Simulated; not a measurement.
# MoRu2: what a guessed cell relaxes into, part 2 of 3

Where does this trial cell of MoRu2 go when cell and atoms are let free?

DFT PBE, scalar-relativistic, plane waves, PAW. Earlier steps stand in the parts before.

## (3) A loose first relaxation

input.yaml reads:

```yaml
crystal:
  lattice:
    - [2.79641809, 0.0, 0.0]
    - [-1.39820905, 2.42176911, 0.0]
    - [0.0, 0.0, 13.21012202]
  atoms:
    - { symbol: Mo, position: [0.33333333, 0.66666667, 0.66666667] }
    - { symbol: Mo, position: [0.33333333, 0.66666667, 0.33333333] }
    - { symbol: Ru, position: [0.33333333, 0.66666667, 0.0] }
    - { symbol: Ru, position: [0.66666667, 0.33333333, 0.83333333] }
    - { symbol: Ru, position: [0.66666667, 0.33333333, 0.16666667] }
    - { symbol: Ru, position: [0.66666667, 0.33333333, 0.5] }
basis:
  ecutwfc: 420
kpoints:
  mp_grid: { grid: [6, 6, 2] }
hamiltonian:
  xc: pbe
scf:
  occupations: { method: gaussian, width: 0.1 }
  lower_state_search: "off"
output:
  forces: true
  stress: true
  eigenvalues: true
relax:
  adjacent_minimum: "off"
  f_tol: 0.04
  max_steps: 70
  cell: { stress_tol: 0.4 }
```

Started as:

```sh
> dft run input.yaml --threads 1 --pin off --max-ram 2560MiB --backend cpu --events-out ev --progress --plain --runs-dir out
```

The log of the run:

```text
Warning: RAYON_NUM_THREADS=1 ignored (pool sized by the plan → 1); use --threads N
Engine: dft, x86_64-unknown-linux-gnu
Pseudopotentials: kind: paw
Pseudopotential: Mo, paw, valence charge 14, recommended cutoff 420 eV (normal), Mo.paw
Pseudopotential: Ru, paw, valence charge 16, recommended cutoff 420 eV (normal), Ru.paw
Functional definition: PBE
  parameter kappa = 0.804
  parameter beta = 0.06672455060314922
  exchange = pbe_x(kappa = kappa, mu = beta*pi^2/3)
  correlation = pbe_c(beta = beta)
Crystal: 6 atoms, lattice volume = 89.463 Å³
Basis set: ecut = 420 eV, 1773 PW (Γ), exchange–correlation on 40×40×180 points (8 copies of the dense FFT grid, shifted against one another)
Bands: 56, of which v1, the nominal top of the filled ones, is band 46 counted from 1 (45 counted from 0)
Symmetry: 12 space group operations
Space group: P-6m2 (ITA 187), of the structure as read, at distance tolerance 4.5e-5 Å
k-points: 14 of 72 (time reversal used)
Non-local potential: Mo, projectors of the file, l = 0: 3, l = 1: 2, l = 2: 2, l = 3: 1
Non-local potential: Ru, projectors of the file, l = 0: 3, l = 1: 2, l = 2: 2, l = 3: 1
PAW form: soft (Blöchl's): semilocal exchange-correlation on the pseudo side does not see the compensation charge
PAW one-centre angular grid: Mo, 590 points (default); XC on 64 Gauss nodes
PAW one-centre angular grid: Ru, 590 points (default); XC on 64 Gauss nodes
Initial density: superposition of atomic densities (neutral atoms: chi_scale 0, normalization atom), corrected by the library's trained network
Initial wavefunctions: pseudopotential atomic-orbital guess
Functional: x = pbe(κ = 0.804, μ = 0.2195149727645171), c = pbe(β = 0.06672455060314922)
SCF iter   1: F=—  HF=-33426.326554 eV  |F-HF|=—  |Δ(HF+E_count)|=         —  Δρ=1.21e-2  dr2=7.22e-1  ethr=1.77e-3  ⟨swp⟩=4.9  Hψ=2384  notcnv=0
preconditioner: auto → Kerker (q_TF=auto, 2.741 Å⁻¹)  [metal: Δε(μ)=0.065 eV  Ē_g=4.512 eV  σ=0.100 eV  W_gap=0.35  n_scr=28 (ndim 8)  ℏωp=26.0 eV  f_vac=0.000  D(μ)=5.55/eV (n_scr^D=68)]
SCF iter   2: F=—  HF=-33426.317183 eV  |F-HF|=—  |Δ(HF+E_count)|=   9.37e-3  Δρ=6.05e-3  dr2=2.53e-1  ethr=7.85e-4  ⟨swp⟩=1.0  Hψ=910  notcnv=0
SCF iter   3: F=—  HF=-33426.311419 eV  |F-HF|=—  |Δ(HF+E_count)|=   5.76e-3  Δρ=1.21e-3  dr2=6.72e-3  ethr=2.75e-4  ⟨swp⟩=1.1  Hψ=759  notcnv=0
SCF iter   4: F=—  HF=-33426.311004 eV  |F-HF|=—  |Δ(HF+E_count)|=   4.15e-4  Δρ=4.54e-4  dr2=1.20e-3  ethr=7.31e-6  ⟨swp⟩=1.9  Hψ=843  notcnv=0
SCF iter   5: F=—  HF=-33426.310986 eV  |F-HF|=—  |Δ(HF+E_count)|=   1.77e-5  Δρ=1.25e-4  dr2=1.64e-5  ethr=1.30e-6  ⟨swp⟩=1.1  Hψ=753  notcnv=0
SCF iter   6: F=—  HF=-33426.311054 eV  |F-HF|=—  |Δ(HF+E_count)|=   6.77e-5  Δρ=2.27e-5  dr2=1.58e-6  ethr=1.79e-8  ⟨swp⟩=2.1  Hψ=1376  notcnv=0
SCF iter   7: F=-33426.311054 eV  HF=-33426.311054 eV  |F-HF|=7.90e-8  |Δ(HF+E_count)|=   9.36e-8  Δρ=6.41e-6  dr2=9.41e-8  ethr=1.09e-10  ⟨swp⟩=6.6  Hψ=3173  notcnv=0
SCF 1 converged in 7 iterations: F = -33426.311054 eV  dr2 = 9.41e-8
relax step   1: F+E_penalty+E_count = -33426.31105402 eV  Δ(F+E_penalty+E_count) = +0.000e0 eV  max|allowed force component| = 4.423e-1 eV/Å  Δτ_max = 0.0000 Å  P = -8.128 GPa  Ω = 89.463 Å³  (7 SCF iters, dr2 threshold 1.00e-7 eV, accepted)
Crystal: 6 atoms, lattice volume = 81.868 Å³
Basis set: ecut = 420 eV, 1633 PW (Γ), exchange–correlation on 40×40×180 points (8 copies of the dense FFT grid, shifted against one another)
Initial density: handed on by an earlier stage of this run
Initial wavefunctions: those handed on with the density
iter 1 solved again at ethr=6.25e-4 eV; its pass at ethr=3.10e-3 eV (dr2=5.75e-1 eV) is discarded
SCF iter   1: F=—  HF=-33426.179711 eV  |F-HF|=—  |Δ(HF+E_count)|=         —  Δρ=1.88e-2  dr2=5.73e-1  ethr=6.25e-4  ⟨swp⟩=1.1  Hψ=3982  notcnv=0
preconditioner: auto → Kerker (q_TF=auto, 2.782 Å⁻¹)  [metal: Δε(μ)=0.060 eV  Ē_g=5.099 eV  σ=0.100 eV  W_gap=0.33  n_scr=28 (ndim 8)  ℏωp=27.2 eV  f_vac=0.000  D(μ)=4.11/eV (n_scr^D=42)]
SCF iter   2: F=—  HF=-33426.143622 eV  |F-HF|=—  |Δ(HF+E_count)|=   3.61e-2  Δρ=9.84e-3  dr2=1.52e-1  ethr=6.23e-4  ⟨swp⟩=1.2  Hψ=787  notcnv=0
SCF iter   3: F=—  HF=-33426.130789 eV  |F-HF|=—  |Δ(HF+E_count)|=   1.28e-2  Δρ=1.62e-3  dr2=5.72e-3  ethr=1.66e-4  ⟨swp⟩=1.5  Hψ=792  notcnv=0
SCF iter   4: F=—  HF=-33426.130460 eV  |F-HF|=—  |Δ(HF+E_count)|=   3.29e-4  Δρ=2.79e-4  dr2=7.28e-4  ethr=6.21e-6  ⟨swp⟩=1.1  Hψ=794  notcnv=0
SCF iter   5: F=—  HF=-33426.130435 eV  |F-HF|=—  |Δ(HF+E_count)|=   2.53e-5  Δρ=7.63e-5  dr2=6.68e-5  ethr=7.91e-7  ⟨swp⟩=1.0  Hψ=780  notcnv=0
SCF iter   6: F=—  HF=-33426.130419 eV  |F-HF|=—  |Δ(HF+E_count)|=   1.57e-5  Δρ=3.10e-5  dr2=1.23e-6  ethr=7.26e-8  ⟨swp⟩=1.3  Hψ=863  notcnv=0
SCF iter   7: F=-33426.130419 eV  HF=-33426.130419 eV  |F-HF|=1.68e-7  |Δ(HF+E_count)|=   6.69e-8  Δρ=6.87e-6  dr2=1.86e-7  ethr=6.52e-10  ⟨swp⟩=6.6  Hψ=2993  notcnv=0
SCF 2 converged in 7 iterations: F = -33426.130419 eV  dr2 = 1.86e-7
relax step   2: F+E_penalty+E_count = -33426.13041857 eV  Δ(F+E_penalty+E_count) = +1.806e-1 eV  max|allowed force component| = 7.830e-1 eV/Å  Δτ_max = 0.0928 Å  P = +18.505 GPa  Ω = 81.868 Å³  energy of the carried Pulay correction = +2.748e-3 eV  (7 SCF iters, dr2 threshold 6.00e-7 eV, rejected (line search))
Crystal: 6 atoms, lattice volume = 86.953 Å³
Basis set: ecut = 420 eV, 1695 PW (Γ), exchange–correlation on 40×40×180 points (8 copies of the dense FFT grid, shifted against one another)
iter 1 solved again at ethr=3.52e-4 eV; its pass at ethr=3.10e-3 eV (dr2=3.24e-1 eV) is discarded
SCF iter   1: F=—  HF=-33426.453429 eV  |F-HF|=—  |Δ(HF+E_count)|=         —  Δρ=1.22e-2  dr2=3.25e-1  ethr=3.52e-4  ⟨swp⟩=1.0  Hψ=3273  notcnv=0
preconditioner: auto → Kerker (q_TF=auto, 2.754 Å⁻¹)  [metal: Δε(μ)=0.077 eV  Ē_g=4.714 eV  σ=0.100 eV  W_gap=0.41  n_scr=28 (ndim 8)  ℏωp=26.4 eV  f_vac=0.000  D(μ)=5.70/eV (n_scr^D=68)]
SCF iter   2: F=—  HF=-33426.437845 eV  |F-HF|=—  |Δ(HF+E_count)|=   1.56e-2  Δρ=6.34e-3  dr2=8.35e-2  ethr=3.52e-4  ⟨swp⟩=1.0  Hψ=784  notcnv=0
SCF iter   3: F=—  HF=-33426.432528 eV  |F-HF|=—  |Δ(HF+E_count)|=   5.32e-3  Δρ=1.06e-3  dr2=1.82e-3  ethr=9.07e-5  ⟨swp⟩=1.6  Hψ=802  notcnv=0
SCF iter   4: F=—  HF=-33426.432496 eV  |F-HF|=—  |Δ(HF+E_count)|=   3.22e-5  Δρ=2.26e-4  dr2=2.37e-4  ethr=1.98e-6  ⟨swp⟩=2.4  Hψ=1352  notcnv=0
SCF iter   5: F=—  HF=-33426.432489 eV  |F-HF|=—  |Δ(HF+E_count)|=   7.01e-6  Δρ=8.44e-5  dr2=2.11e-5  ethr=2.58e-7  ⟨swp⟩=1.0  Hψ=784  notcnv=0
SCF iter   6: F=—  HF=-33426.432508 eV  |F-HF|=—  |Δ(HF+E_count)|=   1.92e-5  Δρ=2.63e-5  dr2=2.60e-6  ethr=2.29e-8  ⟨swp⟩=1.6  Hψ=803  notcnv=0
SCF iter   7: F=—  HF=-33426.432512 eV  |F-HF|=—  |Δ(HF+E_count)|=   3.78e-6  Δρ=8.10e-6  dr2=7.14e-8  ethr=2.83e-9  ⟨swp⟩=1.0  Hψ=784  notcnv=0
SCF iter   8: F=—  HF=-33426.432512 eV  |F-HF|=—  |Δ(HF+E_count)|=   5.09e-9  Δρ=1.85e-6  dr2=7.02e-9  ethr=7.76e-11  ⟨swp⟩=2.0  Hψ=1418  notcnv=0
SCF iter   9: F=-33426.432512 eV  HF=-33426.432512 eV  |F-HF|=8.00e-11  |Δ(HF+E_count)|=  4.44e-10  Δρ=4.81e-7  dr2=1.59e-10  ethr=4.17e-12  ⟨swp⟩=4.8  Hψ=2380  notcnv=0
SCF 3 converged in 9 iterations: F = -33426.432512 eV  dr2 = 1.59e-10
relax step   3: F+E_penalty+E_count = -33426.43251185 eV  Δ(F+E_penalty+E_count) = -1.215e-1 eV  max|allowed force component| = 8.923e-2 eV/Å  Δτ_max = 0.0376 Å  P = -1.049 GPa  Ω = 86.953 Å³  energy of the carried Pulay correction = +8.819e-4 eV  (9 SCF iters, accepted)
Crystal: 6 atoms, lattice volume = 86.522 Å³
iter 1 solved again at ethr=3.94e-6 eV; its pass at ethr=3.10e-3 eV (dr2=3.63e-3 eV) is discarded
SCF iter   1: F=—  HF=-33426.436951 eV  |F-HF|=—  |Δ(HF+E_count)|=         —  Δρ=1.74e-3  dr2=3.49e-3  ethr=3.94e-6  ⟨swp⟩=2.0  Hψ=3138  notcnv=0
preconditioner: auto → Kerker (q_TF=auto, 2.756 Å⁻¹)  [metal: Δε(μ)=0.058 eV  Ē_g=4.738 eV  σ=0.100 eV  W_gap=0.32  n_scr=28 (ndim 8)  ℏωp=26.5 eV  f_vac=0.000  D(μ)=4.88/eV (n_scr^D=54)]
SCF iter   2: F=—  HF=-33426.436690 eV  |F-HF|=—  |Δ(HF+E_count)|=   2.61e-4  Δρ=9.63e-4  dr2=1.29e-3  ethr=3.79e-6  ⟨swp⟩=1.0  Hψ=784  notcnv=0
SCF iter   3: F=—  HF=-33426.436580 eV  |F-HF|=—  |Δ(HF+E_count)|=   1.10e-4  Δρ=1.41e-4  dr2=1.01e-4  ethr=1.41e-6  ⟨swp⟩=1.1  Hψ=785  notcnv=0
SCF iter   4: F=—  HF=-33426.436583 eV  |F-HF|=—  |Δ(HF+E_count)|=   2.45e-6  Δρ=4.76e-5  dr2=7.05e-6  ethr=1.10e-7  ⟨swp⟩=1.3  Hψ=805  notcnv=0
SCF iter   5: F=—  HF=-33426.436582 eV  |F-HF|=—  |Δ(HF+E_count)|=   2.57e-7  Δρ=1.34e-5  dr2=1.04e-6  ethr=7.66e-9  ⟨swp⟩=1.1  Hψ=786  notcnv=0
SCF iter   6: F=-33426.436582 eV  HF=-33426.436582 eV  |F-HF|=3.98e-8  |Δ(HF+E_count)|=   7.23e-8  Δρ=4.70e-6  dr2=4.85e-8  ethr=6.52e-10  ⟨swp⟩=5.1  Hψ=2522  notcnv=0
SCF 4 converged in 6 iterations: F = -33426.436582 eV  dr2 = 4.85e-8
relax step   4: F+E_penalty+E_count = -33426.43658214 eV  Δ(F+E_penalty+E_count) = -4.070e-3 eV  max|allowed force component| = 3.875e-2 eV/Å  Δτ_max = 0.0100 Å  P = +0.280 GPa  Ω = 86.522 Å³  energy of the carried Pulay correction = +1.036e-3 eV  (6 SCF iters, dr2 threshold 6.00e-7 eV, accepted)
Initial wavefunctions: pseudopotential atomic-orbital guess (no wavefunctions were taken with the density)
iter 1 solved again at ethr=9.66e-8 eV; its pass at ethr=3.10e-3 eV (dr2=8.89e-5 eV) is discarded
SCF iter   1: F=—  HF=-33426.435407 eV  |F-HF|=—  |Δ(HF+E_count)|=         —  Δρ=1.04e-4  dr2=1.55e-6  ethr=9.66e-8  ⟨swp⟩=3.0  Hψ=4601  notcnv=0
preconditioner: auto → Kerker (q_TF=auto, 2.756 Å⁻¹)  [metal: Δε(μ)=0.060 eV  Ē_g=4.738 eV  σ=0.100 eV  W_gap=0.33  n_scr=28 (ndim 8)  ℏωp=26.5 eV  f_vac=0.000  D(μ)=4.96/eV (n_scr^D=54)]
SCF iter   2: F=—  HF=-33426.435416 eV  |F-HF|=—  |Δ(HF+E_count)|=   9.01e-6  Δρ=5.36e-5  dr2=3.78e-7  ethr=1.69e-9  ⟨swp⟩=2.5  Hψ=1434  notcnv=0
SCF iter   3: F=—  HF=-33426.435416 eV  |F-HF|=—  |Δ(HF+E_count)|=   1.57e-7  Δρ=5.05e-6  dr2=6.44e-9  ethr=4.11e-10  ⟨swp⟩=2.4  Hψ=1395  notcnv=0
iter 4 did not close the SCF: its close was put off for the readings that it lacked (scf_convergence_deferred on its scf_iter line)
SCF iter   4: F=-33426.435416 eV  HF=-33426.435416 eV  |F-HF|=4.29e-10  |Δ(HF+E_count)|=   2.68e-9  Δρ=5.01e-7  dr2=5.49e-10  ethr=7.00e-12  ⟨swp⟩=2.0  Hψ=1101  notcnv=0
iter 5 did not close the SCF: its close was put off for the readings that it lacked (scf_convergence_deferred on its scf_iter line)
SCF iter   5: F=-33426.435416 eV  HF=-33426.435416 eV  |F-HF|=7.28e-11  |Δ(HF+E_count)|=  7.28e-12  Δρ=1.45e-7  dr2=7.99e-11  ethr=1.00e-12  ⟨swp⟩=1.3  Hψ=792  notcnv=0
SCF iter   6: F=-33426.435416 eV  HF=-33426.435416 eV  |F-HF|=7.28e-12  |Δ(HF+E_count)|=  7.28e-12  Δρ=3.75e-8  dr2=9.26e-12  ethr=1.00e-12  ⟨swp⟩=2.1  Hψ=1857  notcnv=0
SCF 5 converged in 6 iterations: F = -33426.435416 eV  dr2 = 9.26e-12
relax step   5: F+E_penalty+E_count = -33426.43541637 eV  Δ(F+E_penalty+E_count) = +1.166e-3 eV  max|allowed force component| = 3.882e-2 eV/Å  Δτ_max = 0.0000 Å  P = +0.294 GPa  Ω = 86.522 Å³  stress off target by 3.29e-1 GPa  SCF on the basis re-selected at this cell (its energy is not comparable with the rows above)  (6 SCF iters)
basis re-selected at this cell: Δ(F+E_penalty+E_count) = +1.166e-3 eV, ΔP = +0.014 GPa vs the last step (what re-selecting the basis moved, of the pressure what is left beyond the Pulay correction that the steps carried, after the strain that the cell walked since its last selection, with what the two solves' SCF thresholds leave and, on support functions, any second-order correction that the steps lacked; it is no measure of the basis error at this ecutwfc). This SCF's stress stands 3.29e-1 GPa from its target on what of the cell is left free (relax.cell.stress_tol is 4.00e-1 GPa) and its largest allowed force component is 3.88e-2 eV/Å (relax.f_tol is 4.00e-2 eV/Å): within both
SCF converged after 6 iterations
Free energy (F): -33426.435416 eV
Harris-Foulkes:  -33426.435416 eV  (|F-HF|=7.28e-12)
Internal energy: -33426.410598 eV  (E = F + TS)
E sigma→0 (E₀):  -33426.423007 eV
Entropy (-TS):   -0.024818 eV (-4.136 meV/atom)
Fermi energy:    22.050789 eV
--- Per-component energies (eV) ---
  E_band       = -357.548621
  E_kinetic    = 2939.248827
  E_local      = -6959.133683  (includes V_loc(G=0)·N_el)
  E_nonlocal   = 1658.187597
  E_hartree    = 2297.053476
  E_xc         = -1129.220242
  E_vxc        = -1414.993926  (∫ρ·V_xc dr)
  E_paw        = -20245.654525  (= ΣΔE_a)
  E_vpaw       = -1174.963723  (= ΣTr[D̂ρ^β])
  E_aug_tail   = -0.000617  (compensation charges beyond the density's cutoff)
  E_ewald      = -11986.891431
  E_smearing   = -0.024818  (= −TS)
  E_closure    = 0.000000  (closes the sum)
  Σ components = -33426.435416   (vs F -33426.435416, Δ=0.00e0)
--- Forces (eV/Å), atoms counted from 1 ---
  atom   1  Mo     0.00000000    -0.00000000    -0.03882092
  atom   2  Mo     0.00000000    -0.00000000     0.03882092
  atom   3  Ru     0.00000000    -0.00000000     0.00000000
  atom   4  Ru     0.00000000    -0.00000000     0.03323750
  atom   5  Ru    -0.00000000    -0.00000000    -0.03323750
  atom   6  Ru     0.00000000     0.00000000     0.00000000
  max |Σ_I F_I| component: 1.62e-17 eV/Å
--- Stress (GPa, compression-positive) ---
        0.328660       0.000000       0.000000
        0.000000       0.328660       0.000000
        0.000000       0.000000       0.224385
  P = ⅓ Tr σ = 0.2939 GPa (2.939 kbar)
--- Band table (eV; the first three rows and the last of 14) ---
  k-point 0: bands = ["-50.8200", "-50.6629", "-50.6381", "-50.5342", "-38.7076", "-38.7063", "-21.0773", "-20.6447", "-20.4707", "-20.4466", "-20.4466", "-20.3441", "-20.3136", "-20.3136", "-20.2914", "-20.2914", "-20.2150", "-20.2150", "-12.8315", "-12.7968", "-12.0651", "-12.0651", "-12.0646", "-12.0646", "14.6528", "15.7020", "15.7990", "16.4450", "16.8660", "16.8945", "19.6161", "19.6255", "19.6255", "19.7130", "19.7130", "19.9857", "20.0390", "20.0390", "20.1225", "20.1225", "20.2973", "20.8632", "20.8632", "21.1139", "21.1973", "21.3511", "21.3511", "21.3560", "21.3560", "22.5275", "22.5275", "22.6434", "22.6434", "23.4061", "23.4061", "23.5502"]
  k-point 1: bands = ["-50.8200", "-50.6629", "-50.6381", "-50.5342", "-38.7076", "-38.7063", "-21.0772", "-20.6458", "-20.4687", "-20.4466", "-20.4466", "-20.3451", "-20.3137", "-20.3137", "-20.2914", "-20.2914", "-20.2150", "-20.2150", "-12.8314", "-12.7969", "-12.0651", "-12.0651", "-12.0646", "-12.0646", "14.8424", "15.0893", "16.4110", "16.4488", "16.8130", "16.8139", "19.6348", "19.6348", "19.7149", "19.7169", "19.7169", "19.7755", "20.0300", "20.0300", "20.0951", "20.0951", "20.2899", "20.4612", "20.9767", "20.9767", "21.0694", "21.0694", "21.7927", "21.7927", "21.9777", "21.9777", "22.6361", "22.7748", "23.1246", "23.1246", "23.2351", "23.2351"]
  k-point 2: bands = ["-50.7933", "-50.6409", "-50.6209", "-50.5121", "-38.6551", "-38.6541", "-21.0253", "-20.7153", "-20.5252", "-20.5003", "-20.4930", "-20.4440", "-20.4435", "-20.3798", "-20.3525", "-20.3299", "-20.3222", "-20.2539", "-12.7790", "-12.7549", "-12.4045", "-12.4022", "-12.1425", "-12.1416", "15.5855", "16.4756", "16.5772", "17.1113", "17.6557", "17.7155", "18.9077", "18.9193", "19.1102", "19.3912", "19.5557", "19.6040", "19.8050", "20.1190", "20.2049", "20.2500", "20.3634", "20.7338", "20.8331", "20.8900", "20.9385", "21.1907", "21.3162", "21.4271", "21.6107", "21.8607", "22.6509", "22.8904", "22.9350", "22.9547", "23.6606", "24.8020"]
  k-point 13: bands = ["-50.6965", "-50.5631", "-50.5630", "-50.4341", "-38.4677", "-38.4675", "-20.9756", "-20.9426", "-20.9407", "-20.7677", "-20.7611", "-20.6875", "-20.6706", "-20.6630", "-20.5350", "-20.5060", "-20.4289", "-20.3549", "-12.9818", "-12.9778", "-12.9741", "-12.9700", "-12.6050", "-12.5942", "17.2460", "17.5820", "17.8953", "17.9888", "18.2288", "18.3427", "18.4774", "18.5029", "18.5971", "18.6341", "18.9067", "19.1308", "19.5916", "19.7166", "19.7329", "20.1174", "20.1971", "20.7422", "21.1266", "21.4950", "21.9328", "22.0705", "23.2617", "23.4740", "23.7075", "23.7606", "23.8237", "24.0570", "24.7109", "25.0543", "29.4477", "29.6130"]
--- Relaxed structure (4 steps of the walk, 3 accepted, 1 SCFs on fresh bases) ---
  F+E_penalty+E_count = -33426.43541637 eV   max|allowed force component| = 3.882e-2 eV/Å   (the final SCF, on the basis selected at the relaxed cell)
  cell:  # Å, volume = 86.5216 Å³
    - [2.7460134292799636, 2.8347183914671326e-9, 0.0]
    - [-1.3730067170949198, 2.378117387472312, 0.0]
    - [0.0, 0.0, 13.24916129784968]
  atoms:
    - { symbol: Mo, position: [0.33333333333333337, 0.6666666666666667, 0.6700836899393005] }
    - { symbol: Mo, position: [0.33333333333333337, 0.6666666666666667, 0.3299163100606996] }
    - { symbol: Ru, position: [0.33333333333333337, 0.6666666666666667, 2.1886291352323772e-20] }
    - { symbol: Ru, position: [0.6666666666666666, 0.33333333333333337, 0.8366240731817118] }
    - { symbol: Ru, position: [0.6666666666666666, 0.33333333333333337, 0.16337592681828825] }
    - { symbol: Ru, position: [0.6666666666666666, 0.33333333333333337, 0.5] }
```

Wall time 65 s (1 thread of Intel Xeon at 2.50GHz (Skylake/Cascade Lake), shared host); peak memory 0.39 GiB.

Relaxation path:

```csv
step,energy from step 1 (eV/cell),largest force component (eV/Å),pressure (GPa),volume (Å³)
1,0.0000,0.4423,-8.13,89.46
2,0.1806,0.7830,18.50,81.87
3,-0.1215,0.0892,-1.05,86.95
4,-0.1255,0.0387,0.28,86.52
5,-0.1244,0.0388,0.29,86.52
```

Step 1 is the start. Step 5 repeats the geometry before it on a plane-wave basis chosen anew for that cell, so its energy need not be comparable with the rows above. Step 2 was tried and not accepted.

|  | before | after | change |
| --- | --- | --- | --- |
| a (Å) | 2.796 | 2.746 | -1.8 % |
| b (Å) | 2.796 | 2.746 | -1.8 % |
| c (Å) | 13.210 | 13.249 | +0.3 % |
| volume (Å³/atom) | 14.91 | 14.42 | -3.3 % |
| shortest distance (Å) | 2.730 | 2.683 | -1.7 % |
| space group (0.01 Å) | P-6m2 | P-6m2 | same |

Forces and stress were held to the start's 12 operations: a distortion of lower symmetry was not tested.

## (4) Spin check on a coarse mesh

input.yaml reads:

```yaml
crystal:
  lattice:
    - [2.7460134293, 0.0, 0.0]
    - [-1.3730067146, 2.3781173889, 0.0]
    - [0.0, 0.0, 13.2491612978]
  atoms:
    - { symbol: Mo, position: [0.3333333333, 0.6666666667, 0.6700836899], spin: 1.0 }
    - { symbol: Mo, position: [0.3333333333, 0.6666666667, 0.3299163101], spin: 1.0 }
    - { symbol: Ru, position: [0.3333333333, 0.6666666667, 0.0], spin: 1.0 }
    - { symbol: Ru, position: [0.6666666667, 0.3333333333, 0.8366240732], spin: 1.0 }
    - { symbol: Ru, position: [0.6666666667, 0.3333333333, 0.1633759268], spin: 1.0 }
    - { symbol: Ru, position: [0.6666666667, 0.3333333333, 0.5], spin: 1.0 }
basis:
  ecutwfc: 420
kpoints:
  mp_grid: { grid: [6, 6, 2] }
hamiltonian:
  xc: pbe
scf:
  occupations: { method: gaussian, width: 0.1 }
  lower_state_search: "off"
output:
  forces: true
  stress: true
  eigenvalues: true
  populations: true
magnetization:
  spin_polarized: true
```

Started as:

```sh
> dft run input.yaml --threads 1 --pin off --max-ram 2560MiB --backend cpu --events-out ev --progress --plain --runs-dir out
```

The log of the run (excerpt; [...] marks lines left out):

```text
[...]
SCF converged after 18 iterations
Magnetization: 0.0000 μB (46.0000 up, 46.0000 down)
Absolute magnetization: 0.0000 μB (∫|ρ↑−ρ↓|, with the PAW one-centre terms)
Spin contamination: 0.0000 ħ² per cell (⟨S²⟩ above its minimum at these occupations)
[...]
        0.000000       0.328661       0.000000
        0.000000       0.000000       0.224401
  P = ⅓ Tr σ = 0.2939 GPa (2.939 kbar)
--- Band table (eV; the first three rows and the last of 28) ---
[...]
--- Löwdin populations: 6 sites ---
  site symbol       q [e]    m [muB]
     0     Mo     13.9057     0.0000
     1     Mo     13.9057     0.0000
     2     Ru     15.9299    -0.0000
     3     Ru     15.9156    -0.0000
     4     Ru     15.9156    -0.0000
     5     Ru     15.9639     0.0000
  spilling = 0.005038 (of n_electrons = 92.000000)
```

Run time: 40 s. Hardware: 1 thread of Intel Xeon at 2.50GHz (Skylake/Cascade Lake), shared host; peak memory 0.42 GiB.

Per atom:

| atom | Löwdin electrons |
| --- | --- |
| Mo1 | 13.91 |
| Mo2 | 13.91 |
| Ru3 | 15.93 |
| Ru4 | 15.92 |
| Ru5 | 15.92 |
| Ru6 | 15.96 |

The Löwdin counts miss 0.46 of the 92 electrons, which the atomic orbitals do not span, so they are no charges.

The same cell is solved with trial moments on Mo and Ru. The largest site moment that stays is 0.00 μB and the cell's total 0.00 μB. The workflow keeps spin only above 0.25 μB on a site, so the next run goes without spin.

[end of part 2 of 3]
